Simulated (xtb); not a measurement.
# One shape, several levels: C2H5FOSi (SMILES O[SiH2]/C=C/F)

We compute a comparison of 4 runs (GFN-FF, GFN2-xTB, GFN0-xTB, GFN1-xTB) of C2H5FOSi. 

The results are computed with xtb 6.7.1.

### Step 1. The system as given

The species is C2H5FOSi (10 atoms), meant as a singlet with charge 0. As SMILES, `O[SiH2]/C=C/F`. The shape is that of a GFN2-xTB optimisation. This is one conformer, not always the lowest.

Bond lengths: O1–Si2 1.624 Å, Si2–C3 1.883 Å, C3–C4 1.318 Å, C4–F5 1.349 Å, O1–H6 0.953 Å, Si2–H7 1.456 Å, Si2–H8 1.466 Å, C3–H9 1.080 Å, C4–H10 1.081 Å. Some angles: O1–Si2–C3 111.5°, Si2–C3–C4 123.3°, C3–C4–F5 122.8°, O1–Si2–H7 101.4°, O1–Si2–H8 111.0°, C3–Si2–H7 111.6°, C3–Si2–H8 107.4°, Si2–O1–H6 122.8°, Si2–C3–H9 119.2°, C4–C3–H9 117.6°.

### Step 2. Energy and gradient at GFN-FF (run 1)

geom.xyz reads:

```xyz
10
C2H5FOSi
O     -1.513560    -0.997610    -0.713020
Si    -0.423000    -1.061890     0.488490
C      0.741190     0.417290     0.444810
C      0.830910     1.236690    -0.583270
F      1.679280     2.284880    -0.610220
H     -2.153930    -0.296050    -0.793060
H      0.274240    -2.301250     0.178090
H     -1.083040    -1.060750     1.797000
H      1.388180     0.603150     1.289950
H      0.259730     1.175540    -1.498770
```

The run is started by

```sh
$ xtb geom.xyz --grad --gfnff --chrg 0 --uhf 0 | tee out.txt
```

What it wrote:

```text
* xtb version 6.7.1
[...]
         ::                     SUMMARY                     ::
         :::::::::::::::::::::::::::::::::::::::::::::::::::::
         :: total energy              -1.347530971987 Eh    ::
         :: gradient norm              0.048528703220 Eh/a0 ::
         ::.................................................::
         :: bond energy               -1.347460970605 Eh    ::
         :: angle energy               0.018980259171 Eh    ::
         :: torsion energy             0.000129361852 Eh    ::
         :: repulsion energy           0.077325027372 Eh    ::
         :: electrostat energy        -0.092456813844 Eh    ::
         :: dispersion energy         -0.003987493560 Eh    ::
         :: HB energy                 -0.000076094946 Eh    ::
         :: XB energy                  0.000000000000 Eh    ::
         :: bonded atm energy          0.000015752573 Eh    ::
         :: external energy            0.000000000000 Eh    ::
         :: add. restraining           0.000000000000 Eh    ::
         :: total charge              -0.000000000000 e     ::
[...]
molecular dipole:
                 x           y           z       tot (Debye)
 q only:       -0.578      -0.707       0.695       2.917
           -------------------------------------------------
          | TOTAL ENERGY               -1.347530971987 Eh   |
          | GRADIENT NORM               0.048528703220 Eh/α |
           -------------------------------------------------
########################################################################
[WARNING] Runtime exception occurred
-1- gfnff_setup: Could not read topology file.
########################################################################
[...]
```

Standard error:

```text
normal termination of xtb
```

Run time: 0.014 s. Hardware: 1 thread of Arm Neoverse V1, shared host.

### Step 3. Energy and forces at GFN2-xTB (run 2)

.CHRG reads:

```
0
```

.UHF reads:

```
0
```

struc.xyz reads:

```xyz
10
start
O     -1.51356    -0.99761    -0.71302
Si    -0.42300    -1.06189     0.48849
C      0.74119     0.41729     0.44481
C      0.83091     1.23669    -0.58327
F      1.67928     2.28488    -0.61022
H     -2.15393    -0.29605    -0.79306
H      0.27424    -2.30125     0.17809
H     -1.08304    -1.06075     1.79700
H      1.38818     0.60315     1.28995
H      0.25973     1.17554    -1.49877
```

The run is started by

```sh
$ xtb struc.xyz --grad --gfn 2 --json | tee xtb.out
```

What it wrote:

```text
* xtb version 6.7.1
[...]
          :  # basis functions                  31          :
[...]
          :  # electrons                        30          :
[...]
          :  Hamiltonian                  GFN2-xTB          :
[...]
          :  net charge                          0          :
          :  unpaired electrons                  0          :
[...]
   *** convergence criteria satisfied after 12 iterations ***
[...]
         ::                     SUMMARY                     ::
         :::::::::::::::::::::::::::::::::::::::::::::::::::::
         :: total energy             -17.372150808517 Eh    ::
         :: gradient norm              0.000196664660 Eh/a0 ::
         :: HOMO-LUMO gap              4.752822011193 eV    ::
         ::.................................................::
         :: SCC energy               -17.535184729141 Eh    ::
         :: -> isotropic ES            0.047301126981 Eh    ::
         :: -> anisotropic ES          0.002536084817 Eh    ::
         :: -> anisotropic XC          0.000564306379 Eh    ::
         :: -> dispersion             -0.005259264764 Eh    ::
         :: repulsion energy           0.163033920624 Eh    ::
         :: add. restraining           0.000000000000 Eh    ::
         :: total charge               0.000000000000 e     ::
         :::::::::::::::::::::::::::::::::::::::::::::::::::::
[...]
        15        2.0000           -0.4117415             -11.2041 (HOMO)
        16                         -0.2370785              -6.4512 (LUMO)
[...]
     #   Z          covCN         q      C6AA      α(0)
     1   8          1.576    -0.471    22.330     6.376
     2  14          3.509     0.505   100.100    19.340
     3   6          2.785    -0.170    32.410     9.325
     4   6          2.712     0.124    25.265     8.228
     5   9          0.786    -0.225    11.497     4.005
     6   1          0.809     0.303     0.711     1.324
     7   1          0.920    -0.066     4.498     3.317
     8   1          0.918    -0.085     5.080     3.525
     9   1          0.926     0.048     2.345     2.395
    10   1          0.926     0.038     2.477     2.461
[...]
molecular dipole:
                 x           y           z       tot (Debye)
 q only:       -0.763      -0.516       0.324
   full:       -0.760      -0.186       0.197       2.050
molecular quadrupole (traceless):
[...]
          | TOTAL ENERGY              -17.372150808517 Eh   |
          | GRADIENT NORM               0.000196664660 Eh/α |
          | HOMO-LUMO GAP               4.752822011193 eV   |
           -------------------------------------------------
[...]
```

Standard error:

```text
normal termination of xtb
```

It took 0.026 s on 1 thread of Arm Neoverse V1, shared host.

Run 3 isn't shown in full; the table further down has it.

### Step 4. Energy and forces at GFN1-xTB (run 4)

start.xyz reads:

```xyz
10

O     -1.513560    -0.997610    -0.713020
Si    -0.423000    -1.061890     0.488490
C      0.741190     0.417290     0.444810
C      0.830910     1.236690    -0.583270
F      1.679280     2.284880    -0.610220
H     -2.153930    -0.296050    -0.793060
H      0.274240    -2.301250     0.178090
H     -1.083040    -1.060750     1.797000
H      1.388180     0.603150     1.289950
H      0.259730     1.175540    -1.498770
```

The run is started by

```sh
$ xtb start.xyz --gfn 1 --chrg 0 --uhf 0 --grad --json > run.log 2> xtb.err
```

What it wrote:

```text
* xtb version 6.7.1
[...]
          :  # basis functions                  36          :
[...]
          :  # electrons                        30          :
[...]
          :  Hamiltonian                  GFN1-xTB          :
[...]
          :  net charge                          0          :
          :  unpaired electrons                  0          :
[...]
   *** convergence criteria satisfied after 10 iterations ***
[...]
         ::                     SUMMARY                     ::
         :::::::::::::::::::::::::::::::::::::::::::::::::::::
         :: total energy             -18.676284845736 Eh    ::
         :: gradient norm              0.032340007396 Eh/a0 ::
         :: HOMO-LUMO gap              4.839110896107 eV    ::
         ::.................................................::
         :: SCC energy               -18.836022027486 Eh    ::
         :: -> electrostatic           0.052657047717 Eh    ::
         :: repulsion energy           0.162762301789 Eh    ::
         :: dispersion energy         -0.003025120040 Eh    ::
         :: halogen bond corr.         0.000000000000 Eh    ::
         :: add. restraining           0.000000000000 Eh    ::
         :: total charge               0.000000000000 e     ::
         :::::::::::::::::::::::::::::::::::::::::::::::::::::
[...]
        15        2.0000           -0.4409777             -11.9996 (HOMO)
        16                         -0.2631437              -7.1605 (LUMO)
[...]
     #   Z sym  total        # sym  WBO       # sym  WBO       # sym  WBO
 ---------------------------------------------------------------------------
     1   8      2.257 --     2      1.393     6      0.828
     2  14      4.477 --     1      1.393     3      1.020     7      0.934
                             8      0.933     4      0.108
     3   6      3.948 --     4      1.838     2      1.020     9      0.948
     4   6      3.867 --     3      1.838    10      0.965     5      0.941
                             2      0.108
     5   9      1.088 --     4      0.941
     6   1      0.866 --     1      0.828
     7   1      0.993 --     2      0.934
     8   1      0.991 --     2      0.933
     9   1      0.999 --     3      0.948
    10   1      1.012 --     4      0.965
 ---------------------------------------------------------------------------
[...]
          | TOTAL ENERGY              -18.676284845736 Eh   |
          | GRADIENT NORM               0.032340007396 Eh/α |
          | HOMO-LUMO GAP               4.839110896107 eV   |
           -------------------------------------------------
[...]
```

Standard error:

```text
normal termination of xtb
```

Run time: 0.026 s. Hardware: 1 thread of Arm Neoverse V1, shared host.

### Step 5. Overview of the runs

| run | level | energy (Eh) | dipole moment (D) | dispersion energy (kJ/mol) | largest force (eV/Å) | wall time |
| --- | --- | --- | --- | --- | --- | --- |
| 1 | GFN-FF | -1.347531 | 2.92 | -10.47 | 1.581 | 0.014 s |
| 2 | GFN2-xTB | -17.372151 | 2.05 | -13.81 | 0.006 | 0.026 s |
| 3 | GFN0-xTB | -15.933839 | 1.92 | -6.04 | 1.467 | 0.022 s |
| 4 | GFN1-xTB | -18.676285 | 2.21 | -7.94 | 0.760 | 0.026 s |

### Step 6. Outcome

```
                       quantity         value
            run 4: total energy  -18.67628 Eh
           run 4: dipole moment        2.21 D
             run 4: HOMO energy     -12.00 eV
             run 4: LUMO energy      -7.16 eV
           run 4: HOMO–LUMO gap       4.84 eV
       run 4: dispersion energy  -7.94 kJ/mol
run 4: largest force on an atom    0.760 eV/Å
```

In words: The dipole moment runs from 1.92 D (GFN0-xTB) to 2.92 D (GFN-FF). Among the like runs compared (one geometry, species and surroundings), the HOMO–LUMO gap runs from 4.26 eV (GFN0-xTB) to 4.84 eV (GFN1-xTB). All runs together took 0.088 s, the longest 0.026 s.
